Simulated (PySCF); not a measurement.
# CH2CuFNa (Cu ... Na+ ... CH2F): the cost of one run

Programs: PySCF 2.14.0, with routines of our own; each step states its level. All values are computed. Atoms count from 0.

## 1. The system as given

6 atoms, charge 1, high-spin multiplicity 3; geometry from: GFN2-xTB fragments, placed rigidly.

The system (radical pair across a spacer): Cu···Na+···CH2F. The radical centres are 6.21 Å apart, edge to face; the spin sites are atom 0 (1 unpaired) and atoms 1, 2, 3, 4 (1 unpaired).

## 2. Magnetic exchange: CASSCF and SC-NEVPT2/def2-SVP (2,2)

Job settings and geometry (Å):

```
{"job": {"kind": "cas", "basis": "def2-SVP", "active": "magnetic", "zfs": true}, "charge": 1, "high_spin_multiplicity": 3, "spin_sites": [[[0], 1], [[1, 2, 3, 4], 1]]}
Cu    -0.056400    -0.000100    -4.775500
C     -0.056400    -0.000100     1.434500
F      0.050300     0.002100     2.762300
H      0.059400    -0.955800     0.965500
H      0.059400     0.953900     0.961600
Na    -0.056400    -0.000100    -1.348500
```

Method: CASSCF and SC-NEVPT2/def2-SVP spin states, gas phase.

The run is started by

```sh
OMP_NUM_THREADS=1 python exch_run.py task.json out
```

The driver reads the jobs from task.json and runs them one after another.

Q: Estimate the wall time and peak memory of this first job on 1 thread of Arm Neoverse V1, shared host.

About 2.8 s, with a peak of 0.24 GiB.
